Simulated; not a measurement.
# C4H11NSi: the cost of one run

Program: an electronic-structure code, Gaussian basis. Level of theory: the settings change from run to run. These are calculated values, not measurements.

## (1) The relaxed structure

An earlier PBE0-D4 in a triple-zeta def2 set relaxation fixed the geometry.

SMILES `C=CCN(C)[SiH3]`, 17 atoms, charge 0, spin multiplicity 1.

Atoms are counted from 1 here; the program's logs count them from 0.

Bond lengths: C1–C2 1.325 Å, C1–H7 1.086 Å, C1–H8 1.084 Å, C2–C3 1.497 Å, C2–H9 1.088 Å, C3–N4 1.450 Å, C3–H10 1.096 Å, C3–H11 1.102 Å, N4–C5 1.446 Å, N4–Si6 1.718 Å, C5–H12 1.101 Å, C5–H13 1.092 Å, C5–H14 1.095 Å, Si6–H15 1.497 Å, Si6–H16 1.487 Å, Si6–H17 1.487 Å. Angles: C2–C1–H7 121.2°, C2–C1–H8 121.8°, H7–C1–H8 117.0°, C1–C2–C3 124.5°, C1–C2–H9 120.1°, C3–C2–H9 115.4°, C2–C3–N4 112.3°, C2–C3–H10 108.7°, C2–C3–H11 109.2°, N4–C3–H10 108.3°, N4–C3–H11 111.4°, H10–C3–H11 106.7°, C3–N4–C5 114.3°, C3–N4–Si6 120.9°, C5–N4–Si6 120.3°, N4–C5–H12 112.5°, N4–C5–H13 110.1°, N4–C5–H14 110.8° and more.

## (2) BHLYP/6-31++G**

Contents of in.yaml:

```yaml
crystal:
  periodic: [false, false, false]
  atoms:
    - {symbol: C, position_ang: [-0.635660, -0.716522, -2.609939]}
    - {symbol: C, position_ang: [-0.447102, 0.204219, -1.676612]}
    - {symbol: C, position_ang: [0.620215, 0.144456, -0.628550]}
    - {symbol: N, position_ang: [0.076557, 0.211676, 0.713728]}
    - {symbol: C, position_ang: [-0.697797, -0.946030, 1.101246]}
    - {symbol: Si, position_ang: [0.798119, 1.212887, 1.909372]}
    - {symbol: H, position_ang: [-0.005362, -1.599335, -2.665501]}
    - {symbol: H, position_ang: [-1.416621, -0.621921, -3.355588]}
    - {symbol: H, position_ang: [-1.097731, 1.075257, -1.630259]}
    - {symbol: H, position_ang: [1.297802, 0.994931, -0.768646]}
    - {symbol: H, position_ang: [1.221547, -0.766930, -0.774378]}
    - {symbol: H, position_ang: [-0.090218, -1.862542, 1.145925]}
    - {symbol: H, position_ang: [-1.142279, -0.788717, 2.086386]}
    - {symbol: H, position_ang: [-1.512443, -1.123770, 0.392165]}
    - {symbol: H, position_ang: [2.014365, 0.640608, 2.568204]}
    - {symbol: H, position_ang: [1.203574, 2.484088, 1.253971]}
    - {symbol: H, position_ang: [-0.205962, 1.457346, 2.978378]}
basis:
  gaussian: {orbitals: "6-31++G**"}
hamiltonian: {xc: {name: BHLYP}}
output: {forces: true}
```

Run with:

```
dft run in.yaml --threads 4 --pin off --events-out ev --progress --plain --max-ram 11315MiB
```

**Question.** How long does this run take on 4 threads of Arm Neoverse V1, shared host, and how much memory does it need?

About 4.9 s, with a peak of 0.54 GiB.
